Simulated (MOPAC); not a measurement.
# MNDO run of C4H6Te (ethenyltellanylethene)

Aim: the electrostatic solvation energy at fixed shape (COSMO, dichloromethane) of C4H6Te (ethenyltellanylethene) at MNDO, from 2 runs. 

The calculation is run with MOPAC 23.2.5.

7 further runs of the same task are left out: 1 that didn't finish, 6 set aside as unsound or not needed.

**1. The molecule**

C4H6Te has 11 atoms, charge 0, and is taken as a singlet. SMILES: `C=C[Te]C=C`. The shape comes from a force field and isn't a relaxed structure. This is one conformer, not always the lowest.

Bond lengths: C1–C2 1.310 Å, C2–Te3 2.103 Å, Te3–C4 2.020 Å, C4–C5 1.357 Å, C1–H6 1.043 Å, C1–H7 1.137 Å, C2–H8 1.091 Å, C4–H9 1.078 Å, C5–H10 1.083 Å, C5–H11 1.115 Å. Some angles: C1–C2–Te3 118.4°, C2–Te3–C4 91.8°, Te3–C4–C5 123.8°, C1–C2–H8 122.7°, Te3–C2–H8 118.8°, C2–C1–H6 126.4°, C2–C1–H7 117.4°, Te3–C4–H9 123.1°, C5–C4–H9 113.0°, C4–C5–H10 125.3°.

**2. Energy and gradient at MNDO**

Contents of c4h6te.mop:

```
MNDO 1SCF BONDS DISP GRADIENTS AUX(PRECISION=6) THREADS=1
C4H6Te

C 0.485300 1 1.893100 1 0.401900 1
C 0.754600 1 1.265400 1 -0.715800 1
Te 1.633900 1 -0.641600 1 -0.604700 1
C -0.174100 1 -1.540000 1 -0.530200 1
C -0.871100 1 -1.738300 1 0.617600 1
H 0.635600 1 1.529700 1 1.367400 1
H -0.003300 1 2.917100 1 0.322900 1
H 0.591300 1 1.713400 1 -1.697300 1
H -0.714600 1 -1.847500 1 -1.410600 1
H -1.851900 1 -2.192800 1 0.683800 1
H -0.420300 1 -1.415400 1 1.585500 1
```

Command:

```
$ mopac c4h6te.mop
```

c4h6te.out:

```text
MOPAC v23.2.5
MNDO CALCULATION RESULTS
[...]
           Empirical Formula: C4 H6 Te  =    11 atoms
      MOLECULAR POINT GROUP   :   Cs
[...]
     SCF FIELD WAS ACHIEVED
[...]
                              SUM =         41.36800 KCAL/MOL = FINAL HEAT OF FORMATION
          TOTAL ENERGY            =       -830.11041 EV
          ELECTRONIC ENERGY       =      -2547.00040 EV
          CORE-CORE REPULSION     =       1716.88999 EV
          COSMO AREA              =        140.73 SQUARE ANGSTROMS
          COSMO VOLUME            =        135.70 CUBIC ANGSTROMS
          GRADIENT NORM           =        132.00129          =       39.79989 PER ATOM
          IONIZATION POTENTIAL    =          9.151362 EV
          HOMO LUMO ENERGIES (EV) =         -9.151 -1.686
          NO. OF FILLED LEVELS    =         14
          MOLECULAR WEIGHT        =        181.6914         POINT GROUP:  Cs
[...]
                             CARTESIAN COORDINATES
   1    C        0.485300000     1.893100000     0.401900000
   2    C        0.754600000     1.265400000    -0.715800000
   3   Te        1.633900000    -0.641600000    -0.604700000
   4    C       -0.174100000    -1.540000000    -0.530200000
   5    C       -0.871100000    -1.738300000     0.617600000
   6    H        0.635600000     1.529700000     1.367400000
   7    H       -0.003300000     2.917100000     0.322900000
   8    H        0.591300000     1.713400000    -1.697300000
   9    H       -0.714600000    -1.847500000    -1.410600000
  10    H       -1.851900000    -2.192800000     0.683800000
  11    H       -0.420300000    -1.415400000     1.585500000
           Empirical Formula: C4 H6 Te  =    11 atoms
[...]
              NET ATOMIC CHARGES AND DIPOLE CONTRIBUTIONS
  ATOM NO.   TYPE          CHARGE      No. of ELECS.   s-Pop       p-Pop
    1          C          -0.003299        4.0033     1.22781     2.77549
    2          C          -0.153386        4.1534     1.24003     2.91336
    3         Te           0.010929        5.9891     1.97495     4.01412
    4          C          -0.209031        4.2090     1.24235     2.96668
    5          C           0.001852        3.9981     1.24634     2.75181
    6          H           0.061899        0.9381     0.93810
    7          H           0.052447        0.9476     0.94755
    8          H           0.074552        0.9254     0.92545
    9          H           0.059252        0.9407     0.94075
   10          H           0.061017        0.9390     0.93898
   11          H           0.043769        0.9562     0.95623
 DIPOLE           X         Y         Z       TOTAL
 POINT-CHG.    -0.745     0.872     1.039     1.548
 HYBRID        -0.786     0.133     0.017     0.797
 SUM           -1.531     1.005     1.056     2.114
[...]
 * JOB ENDED NORMALLY *
[...]
```

Run time: 0.04 s. Hardware: 1 thread of Arm Neoverse N1, shared host.

**3. A single-point energy at MNDO (COSMO dichloromethane)**

Contents of c4h6te.mop:

```
1SCF EPS=8.93 MNDO AUX(PRECISION=6) T=10M THREADS=1
MNDO energy

C      0.485300     1.893100     0.401900
C      0.754600     1.265400    -0.715800
Te     1.633900    -0.641600    -0.604700
C     -0.174100    -1.540000    -0.530200
C     -0.871100    -1.738300     0.617600
H      0.635600     1.529700     1.367400
H     -0.003300     2.917100     0.322900
H      0.591300     1.713400    -1.697300
H     -0.714600    -1.847500    -1.410600
H     -1.851900    -2.192800     0.683800
H     -0.420300    -1.415400     1.585500
```

Command:

```
$ mopac c4h6te.mop
```

c4h6te.out, shortened:

```text
MOPAC v23.2.5
MNDO CALCULATION RESULTS
[...]
           Empirical Formula: C4 H6 Te  =    11 atoms
      MOLECULAR POINT GROUP   :   Cs
[...]
     SCF FIELD WAS ACHIEVED
[...]
          FINAL HEAT OF FORMATION =         37.46378 KCAL/MOL =     156.74845 KJ/MOL
          VAN DER WAALS AREA      =        140.73 SQUARE ANGSTROMS
          DIELECTRIC ENERGY       =         -0.19089 EV
          COSMO AREA              =        140.73 SQUARE ANGSTROMS
          COSMO VOLUME            =        135.70 CUBIC ANGSTROMS
          IONIZATION POTENTIAL    =          9.725778 EV
          HOMO LUMO ENERGIES (EV) =         -9.726 -1.814
          NO. OF FILLED LEVELS    =         14
          MOLECULAR WEIGHT        =        181.6914         POINT GROUP:  Cs
[...]
              NET ATOMIC CHARGES AND DIPOLE CONTRIBUTIONS
  ATOM NO.   TYPE          CHARGE      No. of ELECS.   s-Pop       p-Pop
    1          C           0.015326        3.9847     1.22923     2.75544
    2          C          -0.156821        4.1568     1.23945     2.91737
    3         Te          -0.054551        6.0546     1.97409     4.08046
    4          C          -0.234533        4.2345     1.24145     2.99308
    5          C           0.029755        3.9702     1.24749     2.72275
    6          H           0.062882        0.9371     0.93712
    7          H           0.073144        0.9269     0.92686
    8          H           0.082138        0.9179     0.91786
    9          H           0.063877        0.9361     0.93612
   10          H           0.076249        0.9238     0.92375
   11          H           0.042535        0.9575     0.95747
 DIPOLE           X         Y         Z       TOTAL
 POINT-CHG.    -1.448     1.344     1.411     2.428
 HYBRID        -0.714     0.100     0.017     0.721
 SUM           -2.163     1.444     1.429     2.967
[...]
 * JOB ENDED NORMALLY *
[...]
```

Wall time 0.04 s (1 thread of Arm Neoverse N1, shared host).

**4. What came out**

At MNDO:

| quantity | value |
| --- | --- |
| gas phase: total energy | -30.50599 Eh |
| gas phase: dipole moment | 2.11 D |
| gas phase: HOMO energy | -9.15 eV |
| gas phase: LUMO energy | -1.69 eV |
| gas phase: HOMO–LUMO gap | 7.46 eV |
| gas phase: heat of formation at this unrelaxed shape | 41.4 kcal/mol |
| gas phase: largest force on an atom | 2.946 eV/Å |
| COSMO, dichloromethane: dipole moment | 2.97 D |
| COSMO, dichloromethane: HOMO energy | -9.73 eV |
| COSMO, dichloromethane: LUMO energy | -1.81 eV |
| COSMO, dichloromethane: HOMO–LUMO gap | 7.91 eV |
| COSMO, dichloromethane: heat of formation | 37.5 kcal/mol |
| energy change from gas to solvent at fixed shape | -0.169 eV |

In words: The solvent model (COSMO, dichloromethane) lowers the energy by 0.17 eV (−16.3 kJ/mol) at the same shape. It holds the electrostatic part alone, without cavity or dispersion terms. The largest force (gas phase) is 2.95 eV/Å: the shape isn't a stationary point for this species at this level.
